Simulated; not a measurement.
# Hf3AlN: the cost of one run

Computed with an electronic-structure code (DFT PBE, scalar-relativistic, plane waves, PAW, unless a step's input says otherwise).

1 further run of the same task is left out (it didn't finish). Runs told in other sessions of the task aren't counted.

## 1. The starting structure

Symmetry: P4mm, No. 99, tetragonal system. Conventional cell: a = 4.231 Å, b = 4.231 Å, c = 4.284 Å, α = 90.00°, β = 90.00°, γ = 90.00°. Hf (site symmetry 4mm) is surrounded by 1 N at 1.97 Å. Around Hf (site symmetry 2mm) lie 2 N at 2.12 Å. Around Al (site symmetry 4mm) lie 12 Hf at 2.97 to 3.06 Å. Around N (site symmetry 4mm) lie 5 Hf at 1.97 to 2.12 Å.

Coordinates:

```cif
data_structure
_symmetry_space_group_name_H-M 'P4mm'
_symmetry_Int_Tables_number 99
_cell_length_a 4.2313
_cell_length_b 4.2313
_cell_length_c 4.2843
_cell_angle_alpha 90.000
_cell_angle_beta 90.000
_cell_angle_gamma 90.000
_cell_volume 76.70
loop_
_atom_site_label
_atom_site_type_symbol
_atom_site_symmetry_multiplicity
_atom_site_Wyckoff_symbol
_atom_site_fract_x
_atom_site_fract_y
_atom_site_fract_z
_atom_site_occupancy
Hf1 Hf 1 b 0.50000 0.50000 0.97500 1
Hf2 Hf 2 c 0.00000 0.50000 0.48500 1
Al1 Al 1 a 0.00000 0.00000 0.00000 1
N1 N 1 b 0.50000 0.50000 0.51500 1
```

This is candidate A: tetragonal perovskite type (P4mm, No. 99).

(A quick probe on a coarse mesh, which set the mesh and smearing, is not shown.)

## 3. A loose first relaxation (candidate A)

input.yaml

```yaml
crystal:
  lattice:
    - [4.2312516953, 0.0, 0.0]
    - [0.0, 4.2312516953, 0.0]
    - [0.0, 0.0, 4.2842748995]
  atoms:
    - { symbol: Hf, position: [0.5, 0.5, 0.975] }
    - { symbol: Hf, position: [0.0, 0.5, 0.485] }
    - { symbol: Hf, position: [0.5, 0.0, 0.485] }
    - { symbol: Al, position: [0.0, 0.0, 0.0] }
    - { symbol: "N", position: [0.5, 0.5, 0.515] }
basis:
  ecutwfc: 420
kpoints:
  mp_grid: { grid: [4, 4, 4] }
hamiltonian:
  xc: pbe
scf:
  occupations: { method: gaussian, width: 0.1 }
  lower_state_search: "off"
output:
  forces: true
  stress: true
  eigenvalues: true
relax:
  adjacent_minimum: "off"
  f_tol: 0.04
  max_steps: 70
  cell: { stress_tol: 0.4 }
```

Started as:

```console
dft run input.yaml --threads 1 --pin off --max-ram 2560MiB --backend cpu --events-out ev --progress --plain --runs-dir out
```

What time and memory should one allow on 1 thread of Arm Neoverse V1, shared host?

About 62 s, with a peak of 0.35 GiB.
